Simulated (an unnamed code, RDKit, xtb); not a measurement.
**Isomers of C4H7FN2Si, a sample narrowed down**

Which of a sample of isomers of C4H7FN2Si is the most stable in the gas at 298.15 K, and what are its properties? The sample is small against all isomers, and the most stable one of this formula need not be in it.

Plan: many cheap relaxations first (GFN2-xTB), then density-functional screening, relaxation at B3LYP/def2-SVP, vibrations (at GFN2-xTB) and a final energy. The numbers are computed, not measured.

### 1 Drawing up candidates

Isomers were taken from a list of plausible structures; this is a sample, not all of them. That gives 14 candidates.

```tsv
label	SMILES	spin
c061	Cc1nc(F)cn1[SiH3]	singlet
c104	FC[SiH2]n1ccnc1	singlet
c134	FCc1nccn1[SiH3]	singlet
c152	N#C[C@@]1(F)CC[Si@@H]1N	singlet
c205	C[SiH2]n1cncc1F	singlet
c279	C[SiH2]n1ccnc1F	singlet
c286	N#C[C@@H]1CCN[Si@@H]1F	singlet
c292	N#C[C@@H]1CN[Si@@H](F)C1	singlet
c330	N[SiH2]n1ccc(F)c1	singlet
c441	Cc1ncn([SiH3])c1F	singlet
c471	Cc1c(F)ncn1[SiH3]	singlet
c827	Cc1ncc(F)n1[SiH3]	singlet
c835	Fc1[nH]ncc1C[SiH3]	singlet
c991	FCc1cncn1[SiH3]	singlet
```

Candidates are built by distance geometry, with a force field where one applies, in up to four conformers (letters a to d).

### 2 Search with GFN2-xTB

All 17 starts are relaxed the same way. One of them, c292a (taken from a list of plausible isomers, embedded by distance geometry and MMFF94), in full:

File start.xyz:

```xyz
15
c292a
C     -1.806650     0.360731     1.022105
C     -1.198456    -0.698778     0.196367
C     -0.227016    -1.560903     1.062564
C     -0.443841    -0.122690    -1.029800
F      2.384976    -0.539124    -1.356188
N     -2.266401     1.162465     1.686658
N      1.108542    -0.922470     1.004856
Si     1.295820     0.111587    -0.358965
H     -2.023676    -1.379361    -0.162766
H     -0.153287    -2.560811     0.565744
H     -0.569170    -1.722469     2.064367
H      1.231269    -0.306502     1.809577
H      1.640789     1.466916     0.068391
H     -0.866686     0.839851    -1.384341
H     -0.421270    -0.856584    -1.824441
```

Run with:

```bash
$ xtb start.xyz --gfn 2 --opt
```

Output, cut to the lines that bear on the results:

```text
* xtb version 6.7.1
[...]
          :  # basis functions                  45          :
[...]
          :  # electrons                        44          :
[...]
          :  Hamiltonian                  GFN2-xTB          :
[...]
          :  net charge                          0          :
          :  unpaired electrons                  0          :
[...]
   *** convergence criteria satisfied after 13 iterations ***
[...]
   *** GEOMETRY OPTIMIZATION CONVERGED AFTER 21 ITERATIONS ***
[...]
   *** convergence criteria satisfied after 3 iterations ***
[...]
         ::                     SUMMARY                     ::
         :::::::::::::::::::::::::::::::::::::::::::::::::::::
         :: total energy             -24.486411616523 Eh    ::
         :: gradient norm              0.000908298025 Eh/a0 ::
         :: HOMO-LUMO gap              4.839861376488 eV    ::
         ::.................................................::
         :: SCC energy               -24.803903858069 Eh    ::
         :: -> isotropic ES            0.044553507227 Eh    ::
         :: -> anisotropic ES          0.005223071625 Eh    ::
         :: -> anisotropic XC          0.019604343926 Eh    ::
         :: -> dispersion             -0.011723830143 Eh    ::
         :: repulsion energy           0.317492241546 Eh    ::
         :: add. restraining           0.000000000000 Eh    ::
         :: total charge               0.000000000000 e     ::
         :::::::::::::::::::::::::::::::::::::::::::::::::::::
[...]
        22        2.0000           -0.3884135             -10.5693 (HOMO)
        23                         -0.2105519              -5.7294 (LUMO)
[...]
     #   Z          covCN         q      C6AA      α(0)
     1   6          1.913     0.107    28.462     8.616
     2   6          3.933    -0.021    20.876     6.493
     3   6          3.826     0.020    20.220     6.398
     4   6          3.715    -0.151    23.563     6.935
     5   9          0.705    -0.275    12.053     4.099
     6   7          0.911    -0.240    26.265     7.412
     7   7          2.594    -0.311    28.026     7.862
     8  14          3.483     0.579    99.295    19.323
     9   1          0.924     0.056     2.247     2.344
    10   1          0.923     0.035     2.511     2.478
    11   1          0.924     0.032     2.559     2.502
    12   1          0.861     0.153     1.383     1.842
    13   1          0.922    -0.050     4.085     3.161
    14   1          0.925     0.025     2.654     2.548
[...]
     #   Z sym  total        # sym  WBO       # sym  WBO       # sym  WBO
 ---------------------------------------------------------------------------
     1   6      3.942 --     6      2.849     2      1.046
     2   6      3.994 --     1      1.046     4      0.990     3      0.973
                             9      0.940
     3   6      3.983 --     7      1.032     2      0.973    11      0.973
                            10      0.968
     4   6      3.975 --    14      0.990     2      0.990    15      0.979
                             8      0.849
     5   9      1.179 --     8      1.061
     6   7      3.006 --     1      2.849
     7   7      3.291 --     8      1.153     3      1.032    12      0.959
     8  14      3.924 --     7      1.153     5      1.061    13      0.869
                             4      0.849
     9   1      0.997 --     2      0.940
[...]
molecular dipole:
                 x           y           z       tot (Debye)
 q only:        0.256      -0.524       0.034
   full:        0.097      -1.042      -0.070       2.665
molecular quadrupole (traceless):
[...]
          | TOTAL ENERGY              -24.486411616523 Eh   |
          | GRADIENT NORM               0.000908298025 Eh/α |
          | HOMO-LUMO GAP               4.839861376488 eV   |
           -------------------------------------------------
[...]
```

### 3 The minima found

17 of the 17 relaxations converged. 17 distinct structures remain:

```tsv
label	start	SMILES after	spin	energy (kcal/mol)
c286a	drawn	N#C[C@@H]1CCN[Si@@H]1F	singlet	0.0
c286b	drawn	N#C[C@@H]1CCN[Si@@H]1F	singlet	0.4
c061a	drawn	Cc1nc(F)cn1[SiH3]	singlet	0.5
c827a	drawn	Cc1ncc(F)n1[SiH3]	singlet	0.7
c292a	drawn	N#C[C@@H]1CN[Si@@H](F)C1	singlet	1.6
c471a	drawn	Cc1c(F)ncn1[SiH3]	singlet	1.6
c441a	drawn	Cc1ncn([SiH3])c1F	singlet	1.9
c134a	drawn	FCc1nccn1[SiH3]	singlet	5.4
c991a	drawn	FCc1cncn1[SiH3]	singlet	6.1
c330a	drawn	N[SiH2]n1ccc(F)c1	singlet	6.6
c279a	drawn	C[SiH2]n1ccnc1F	singlet	8.3
c205a	drawn	C[SiH2]n1cncc1F	singlet	11.2
c104a	drawn	FC[SiH2]n1ccnc1	singlet	19.3
c104b	drawn	FC[SiH2]n1ccnc1	singlet	19.5
c835a	drawn	Fc1[nH]ncc1C[SiH3]	singlet	41.1
c152a	drawn	N#C[C@@]1(F)CC[Si@@H]1N	singlet	63.7
c152b	drawn	N#C[C@@]1(F)CC[Si@@H]1N	singlet	63.7
```

### 4 Second filter: single points

A choice of the minima (the low ones first, few conformers of a pattern, up to a cap) and the lowest that fell apart get a single point at r2SCAN-D4/def2-SVP on the tight-binding geometry, and one at HF/STO-3G for comparison. The lowest singlets are also tried as triplets at the same geometry (label ending in t). The first, c286a:

File input.yaml:

```yaml
crystal:
  periodic: [false, false, false]
  atoms:
    - symbol: C
      position_ang: [-0.981263, 0.213665, 2.816563]
    - symbol: C
      position_ang: [-0.016163, 0.404889, 1.781872]
    - symbol: C
      position_ang: [-0.635062, 1.052934, 0.531926]
    - symbol: C
      position_ang: [0.274176, 0.730206, -0.651371]
    - symbol: F
      position_ang: [-0.145179, -2.529936, 1.302535]
    - symbol: N
      position_ang: [-1.759825, 0.052126, 3.639959]
    - symbol: "N"
      position_ang: [0.659174, -0.662779, -0.498101]
    - symbol: Si
      position_ang: [0.760752, -1.214280, 1.111597]
    - symbol: H
      position_ang: [0.776833, 1.044664, 2.181203]
    - symbol: H
      position_ang: [-0.761043, 2.129403, 0.653870]
    - symbol: H
      position_ang: [-1.616118, 0.607807, 0.356009]
    - symbol: H
      position_ang: [-0.253420, 0.868269, -1.598566]
    - symbol: H
      position_ang: [1.154148, 1.388408, -0.649444]
    - symbol: H
      position_ang: [1.116669, -1.071096, -1.294759]
    - symbol: H
      position_ang: [2.040832, -1.560536, 1.699734]
basis:
  gaussian:
    orbitals: def2-SVP
hamiltonian:
  xc: r2scan
  dispersion: d4
scf:
  lower_state_search: "off"
```

Run with:

```bash
$ dft run input.yaml --threads 4 --pin off --max-ram 7830MiB --events-out events.jsonl --progress --plain --runs-dir runs
```

Output, cut to the lines that bear on the results:

```text
Warning: RAYON_NUM_THREADS=4 ignored (pool sized by the plan → 4); use --threads N
Functional definition: r2SCAN
  name "r2SCAN"
[...]
1726 factors; their error is unknown
[...]
mean field -17822.30093988 eV, -654.9574791510 hartree, gradient 3.7e-6 eV, S^2 0.000000; 0 other end points of the search recorded, 0 dependent functions left out
reference -17822.30095030 eV, -654.9574795341 hartree; 34, 34 occupied and 117, 117 virtual orbitals, 1726 factors
Total energy: -17822.40762908 eV, -654.9613999069 hartree
Checks for a lower state left out: stability, starts, cluster_reference, orbital_swaps, neighbouring_geometries, increment
```

Run time: 1.9 s. Hardware: 4 threads of Arm Neoverse V2, shared host; peak memory 0.21 GiB.

Relative energies in kcal/mol, each column from its lowest structure that stays in one piece:

```tsv
label	SMILES	spin	GFN2-xTB	HF/STO-3G	r2SCAN-D4/def2-SVP
c286a	N#C[C@@H]1CCN[Si@@H]1F	singlet	0.0	0.0	0.0
c286b	N#C[C@@H]1CCN[Si@@H]1F	singlet	0.4	0.8	0.2
c292a	N#C[C@@H]1CN[Si@@H](F)C1	singlet	1.6	2.4	1.8
c330a	N[SiH2]n1ccc(F)c1	singlet	6.6	26.0	25.5
c279a	C[SiH2]n1ccnc1F	singlet	8.3	14.4	28.9
c205a	C[SiH2]n1cncc1F	singlet	11.2	16.4	34.1
c061a	Cc1nc(F)cn1[SiH3]	singlet	0.5	22.1	36.6
c471a	Cc1c(F)ncn1[SiH3]	singlet	1.6	22.7	37.1
c827a	Cc1ncc(F)n1[SiH3]	singlet	0.7	22.9	40.5
c441a	Cc1ncn([SiH3])c1F	singlet	1.9	23.6	40.8
c134a	FCc1nccn1[SiH3]	singlet	5.4	31.5	40.9
c991a	FCc1cncn1[SiH3]	singlet	6.1	32.4	41.7
c104b	FC[SiH2]n1ccnc1	singlet	19.5	30.4	45.2
c104a	FC[SiH2]n1ccnc1	singlet	19.3	31.0	45.7
c292at	N#C[C@@H]1CN[Si@@H](F)C1	triplet	–	–	147.8
c286at	N#C[C@@H]1CCN[Si@@H]1F	triplet	–	–	148.9
```

### 5 Third filter: density-functional geometries

3 candidates are relaxed at B3LYP/def2-SVP (chosen among the lowest in one piece, one conformer a pattern). The first, c286a:

File input.yaml:

```yaml
crystal:
  periodic: [false, false, false]
  atoms:
    - {symbol: C, position_ang: [-0.981263, 0.213665, 2.816563]}
    - {symbol: C, position_ang: [-0.016163, 0.404889, 1.781872]}
    - {symbol: C, position_ang: [-0.635062, 1.052934, 0.531926]}
    - {symbol: C, position_ang: [0.274176, 0.730206, -0.651371]}
    - {symbol: F, position_ang: [-0.145179, -2.529936, 1.302535]}
    - {symbol: N, position_ang: [-1.759825, 0.052126, 3.639959]}
    - {symbol: N, position_ang: [0.659174, -0.662779, -0.498101]}
    - {symbol: Si, position_ang: [0.760752, -1.214280, 1.111597]}
    - {symbol: H, position_ang: [0.776833, 1.044664, 2.181203]}
    - {symbol: H, position_ang: [-0.761043, 2.129403, 0.653870]}
    - {symbol: H, position_ang: [-1.616118, 0.607807, 0.356009]}
    - {symbol: H, position_ang: [-0.253420, 0.868269, -1.598566]}
    - {symbol: H, position_ang: [1.154148, 1.388408, -0.649444]}
    - {symbol: H, position_ang: [1.116669, -1.071096, -1.294759]}
    - {symbol: H, position_ang: [2.040832, -1.560536, 1.699734]}
basis:
  gaussian:
    orbitals: def2-SVP
hamiltonian:
  xc: {name: B3LYP}
scf:
  lower_state_search: "off"
relax:
  f_tol: 0.006
```

Run with:

```bash
$ dft run input.yaml --threads 4 --pin off --max-ram 7830MiB --events-out events.jsonl --progress --plain --runs-dir runs
```

Output, cut to the lines that bear on the results:

```text
Warning: RAYON_NUM_THREADS=4 ignored (pool sized by the plan → 4); use --threads N
[...]
Functional definition: B3LYP
  name "B3LYP"
[...]
1672 factors; integrals over basis functions are off by at most 4.0e-4 eV
[...]
mean field -17828.83619880 eV, -655.1976454867 hartree, gradient 2.2e-6 eV, S^2 0.000000; 0 other end points of the search recorded, 0 dependent functions left out
[...]
reference -17828.83647104 eV, -655.1976554912 hartree; 34, 34 occupied and 117, 117 virtual orbitals, 1672 factors
relax step   1: F+E_penalty+E_count = -17828.83619880 eV  Δ(F+E_penalty+E_count) = +0.000e0 eV  max|allowed force component| = 1.448e0 eV/Å  Δτ_max = 0.0000 Å  (17 SCF iters, accepted)
[...]
relax step   3: F+E_penalty+E_count = -17828.95689736 eV  Δ(F+E_penalty+E_count) = -1.813e-2 eV  max|allowed force component| = 2.102e-1 eV/Å  Δτ_max = 0.0622 Å  (22 SCF iters, accepted)
[...]
Atom 6 at     0.853246    -0.592084    -0.486809 Å, force    -0.000869    -0.000925    -0.000374 eV/Å
Atom 7 at     0.707916    -1.231989     1.095339 Å, force    -0.000004     0.000175     0.000666 eV/Å
Atom 8 at     0.828814     1.007070     2.111920 Å, force     0.000084     0.000206     0.000398 eV/Å
Atom 9 at    -0.870313     2.074485     0.635971 Å, force     0.000181     0.000014     0.000079 eV/Å
Atom 10 at    -1.635203     0.502379     0.328973 Å, force    -0.000032     0.000117    -0.000051 eV/Å
Atom 11 at    -0.283620     0.810033    -1.623140 Å, force    -0.000060     0.000032     0.000194 eV/Å
Atom 12 at     1.063952     1.520258    -0.708992 Å, force    -0.000330     0.000080    -0.000029 eV/Å
Atom 13 at     1.378674    -0.979369    -1.261650 Å, force     0.000621    -0.000295     0.000238 eV/Å
Atom 14 at     1.956384    -1.735807     1.710972 Å, force     0.000128     0.000147     0.000103 eV/Å
Dipole moment:     0.713362     0.347248    -0.918598 e Å
Checks for a lower state left out: stability, starts, cluster_reference, orbital_swaps, neighbouring_geometries, increment
```

Run time: 23 s. Hardware: 4 threads of Arm Neoverse V2, shared host; peak memory 0.42 GiB.

Energy change by step (eV): 0.0000, -0.1026, -0.1207, -0.1277, -0.1326, -0.1071, -0.1299, -0.1343, -0.1344, -0.1345, -0.1345.

After the run. Bond lengths: C1–C2 1.454 Å, C2–C3 1.558 Å, C3–C4 1.538 Å, C1–N6 1.160 Å, C4–N7 1.464 Å, C2–Si8 1.908 Å, F5–Si8 1.629 Å, N7–Si8 1.713 Å, C2–H9 1.106 Å, C3–H10 1.101 Å, C3–H11 1.102 Å, C4–H12 1.104 Å, C4–H13 1.108 Å, N7–H14 1.013 Å, Si8–H15 1.480 Å. Some angles: C1–C2–C3 114.3°, C1–C2–Si8 116.9°, C3–C2–Si8 101.1°, C2–C1–N6 179.4°, C2–C3–C4 108.3°, C3–C4–N7 107.2°, C4–N7–Si8 115.2°, C2–Si8–F5 111.1°, C2–Si8–N7 93.0°, F5–Si8–N7 114.4°.

### 6 The relaxed candidates

```tsv
label	spin	r2SCAN-D4/def2-SVP (kcal/mol)	B3LYP/def2-SVP, relaxed (kcal/mol)	time
c286a	singlet	0.0	0.0	23 s
c292a	singlet	1.8	1.5	19 s
c330a	singlet	25.5	26.9	24 s
```

c286a: Bond lengths: C1–C2 1.454 Å, C2–C3 1.558 Å, C3–C4 1.538 Å, C1–N6 1.160 Å, C4–N7 1.464 Å, C2–Si8 1.908 Å, F5–Si8 1.629 Å, N7–Si8 1.713 Å, C2–H9 1.106 Å, C3–H10 1.101 Å, C3–H11 1.102 Å, C4–H12 1.104 Å, C4–H13 1.108 Å, N7–H14 1.013 Å, Si8–H15 1.480 Å. Some angles: C1–C2–C3 114.3°, C1–C2–Si8 116.9°, C3–C2–Si8 101.1°, C2–C1–N6 179.4°, C2–C3–C4 108.3°, C3–C4–N7 107.2°, C4–N7–Si8 115.2°, C2–Si8–F5 111.1°, C2–Si8–N7 93.0°, F5–Si8–N7 114.4°.

c292a: Bond lengths: C1–C2 1.471 Å, C2–C3 1.556 Å, C2–C4 1.558 Å, C1–N6 1.159 Å, C3–N7 1.458 Å, C4–Si8 1.891 Å, F5–Si8 1.636 Å, N7–Si8 1.721 Å, C2–H9 1.103 Å, C3–H10 1.109 Å, C3–H11 1.102 Å, N7–H12 1.013 Å, Si8–H13 1.481 Å, C4–H14 1.099 Å, C4–H15 1.103 Å. Some angles: C1–C2–C3 110.7°, C1–C2–C4 110.8°, C3–C2–C4 108.0°, C2–C1–N6 179.8°, C2–C3–N7 106.6°, C2–C4–Si8 103.9°, C3–N7–Si8 114.2°, C4–Si8–F5 109.7°, C4–Si8–N7 93.8°, F5–Si8–N7 114.1°.

c330a: Bond lengths: C1–C2 1.380 Å, C2–C3 1.422 Å, C3–C4 1.376 Å, C3–F5 1.336 Å, C1–N7 1.384 Å, C4–N7 1.391 Å, N6–Si8 1.721 Å, N7–Si8 1.790 Å, N6–H9 1.016 Å, N6–H10 1.016 Å, Si8–H11 1.484 Å, Si8–H12 1.484 Å, C1–H13 1.089 Å, C2–H14 1.088 Å, C4–H15 1.087 Å. Some angles: C1–C2–C3 105.6°, C2–C1–N7 109.7°, C2–C3–C4 109.2°, C2–C3–F5 125.3°, C4–C3–F5 125.6°, C3–C4–N7 107.5°, C1–N7–C4 108.0°, C1–N7–Si8 125.9°, C4–N7–Si8 125.8°, N6–Si8–N7 117.5°.

### 7 Vibrations and thermal terms

The lowest few in one piece go on as finalists. In this search the thermal terms come from GFN2-xTB at its own nearest minimum. The first, c286a:

File start.xyz:

```xyz
15
c286a
C     -0.941266     0.262360     2.915969
C     -0.028265     0.385080     1.791205
C     -0.668733     0.999539     0.510890
C      0.276754     0.740814    -0.674730
F     -0.349526    -2.463417     1.228574
N     -1.674303     0.154391     3.808533
N      0.853246    -0.592084    -0.486809
Si     0.707916    -1.231989     1.095339
H      0.828814     1.007070     2.111920
H     -0.870313     2.074485     0.635971
H     -1.635203     0.502379     0.328973
H     -0.283620     0.810033    -1.623140
H      1.063952     1.520258    -0.708992
H      1.378674    -0.979369    -1.261650
H      1.956384    -1.735807     1.710972
```

Run with:

```bash
$ xtb start.xyz --gfn 2 --ohess tight
```

Output, cut to the lines that bear on the results:

```text
* xtb version 6.7.1
[...]
          :  # basis functions                  45          :
[...]
          :  # electrons                        44          :
[...]
          :  Hamiltonian                  GFN2-xTB          :
[...]
          :  net charge                          0          :
          :  unpaired electrons                  0          :
[...]
   *** convergence criteria satisfied after 13 iterations ***
[...]
   *** GEOMETRY OPTIMIZATION CONVERGED AFTER 14 ITERATIONS ***
[...]
   *** convergence criteria satisfied after 3 iterations ***
[...]
         ::                     SUMMARY                     ::
         :::::::::::::::::::::::::::::::::::::::::::::::::::::
         :: total energy             -24.488926311033 Eh    ::
         :: gradient norm              0.000275953868 Eh/a0 ::
         :: HOMO-LUMO gap              5.303270929575 eV    ::
         ::.................................................::
         :: SCC energy               -24.806889717165 Eh    ::
         :: -> isotropic ES            0.046078421652 Eh    ::
         :: -> anisotropic ES          0.005485294992 Eh    ::
         :: -> anisotropic XC          0.018982645069 Eh    ::
         :: -> dispersion             -0.011408197035 Eh    ::
         :: repulsion energy           0.317963406131 Eh    ::
         :: add. restraining           0.000000000000 Eh    ::
         :: total charge               0.000000000000 e     ::
         :::::::::::::::::::::::::::::::::::::::::::::::::::::
[...]
        22        2.0000           -0.3977246             -10.8226 (HOMO)
        23                         -0.2028329              -5.5194 (LUMO)
[...]
molecular dipole:
                 x           y           z       tot (Debye)
 q only:        1.298       0.347      -1.254
   full:        1.600       0.745      -1.646       6.135
molecular quadrupole (traceless):
[...]
          | TOTAL ENERGY              -24.488926311051 Eh   |
          | TOTAL ENTHALPY            -24.370351847619 Eh   |
          | TOTAL FREE ENERGY         -24.413616916371 Eh   |
          | GRADIENT NORM               0.000275967666 Eh/α |
[...]
```

### 8 Zero-point energy and free-energy terms

As xtb prints them, at 298.15 K, with its own treatment of low modes:

```tsv
label	SMILES	spin	lowest mode (cm⁻¹)	zero-point (kcal/mol)	G − E (kcal/mol)
c286a	N#C[C@@H]1CCN[Si@@H]1F	singlet	70	68.4	47.3
c292a	N#C[C@@H]1CN[Si@@H](F)C1	singlet	60	68.0	46.7
c330a	N[SiH2]n1ccc(F)c1	singlet	5	65.4	43.6
```

### 9 The final energy

Single points at CCSD(T)/def2-SVP + MP2/def2-TZVPP - MP2/def2-SVP on the refined geometries decide the order.

c286a, CCSD(T)/def2-SVP:

File input.yaml:

```yaml
crystal:
  periodic: [false, false, false]
  atoms:
    - {symbol: C, position_ang: [-0.941266, 0.262360, 2.915969]}
    - {symbol: C, position_ang: [-0.028265, 0.385080, 1.791205]}
    - {symbol: C, position_ang: [-0.668733, 0.999539, 0.510890]}
    - {symbol: C, position_ang: [0.276754, 0.740814, -0.674730]}
    - {symbol: F, position_ang: [-0.349526, -2.463417, 1.228574]}
    - {symbol: N, position_ang: [-1.674303, 0.154391, 3.808533]}
    - {symbol: "N", position_ang: [0.853246, -0.592084, -0.486809]}
    - {symbol: Si, position_ang: [0.707916, -1.231989, 1.095339]}
    - {symbol: H, position_ang: [0.828814, 1.007070, 2.111920]}
    - {symbol: H, position_ang: [-0.870313, 2.074485, 0.635971]}
    - {symbol: H, position_ang: [-1.635203, 0.502379, 0.328973]}
    - {symbol: H, position_ang: [-0.283620, 0.810033, -1.623140]}
    - {symbol: H, position_ang: [1.063952, 1.520258, -0.708992]}
    - {symbol: H, position_ang: [1.378674, -0.979369, -1.261650]}
    - {symbol: H, position_ang: [1.956384, -1.735807, 1.710972]}
basis:
  gaussian:
    orbitals: def2-SVP
correlation:
  method: ccsd_t
  frozen_orbitals: {Si: 5, F: 1, H: 0, "N": 1, C: 1}
```

Run with:

```bash
$ dft run input.yaml --threads 4 --pin off --max-ram 7830MiB --events-out events.jsonl --progress --plain --runs-dir runs
```

Output, cut to the lines that bear on the results:

```text
Warning: RAYON_NUM_THREADS=4 ignored (pool sized by the plan → 4); use --threads N
Functional definition: HF
  name "HF"
[...]
1526 factors; integrals over basis functions are off by at most 1.5e-3 eV
[...]
mean field -17756.34043627 eV, -652.5334753530 hartree, gradient 1.3e-6 eV, S^2 0.000000; 0 other end points of the search recorded, 0 dependent functions left out
12 core orbitals not correlated: weight in the atoms' cores, before any rotation towards them, 1.000 or more for the frozen orbitals, at most 0.000 for the correlated occupied ones
reference -17756.34043627 eV, -652.5334753530 hartree; 22, 22 occupied and 117, 117 virtual orbitals, 1526 factors
second order -30.85179528 eV of doubles, -0.00000000 eV of singles
cycle   1  -31.23264309 eV  change   -3.8e-1 eV  update   1.3e-1
[...]
cycle   9  -32.27292183 eV  change    1.0e-6 eV  update   2.3e-5
perturbative correction -1.05580257 eV, -0.0388000286 hartree
Total energy: -17789.66916066 eV, -653.7582833836 hartree
```

It took 31 s on 4 threads of Arm Neoverse V2, shared host; peak memory 1.5 GiB.

[end of part 1 of 2]
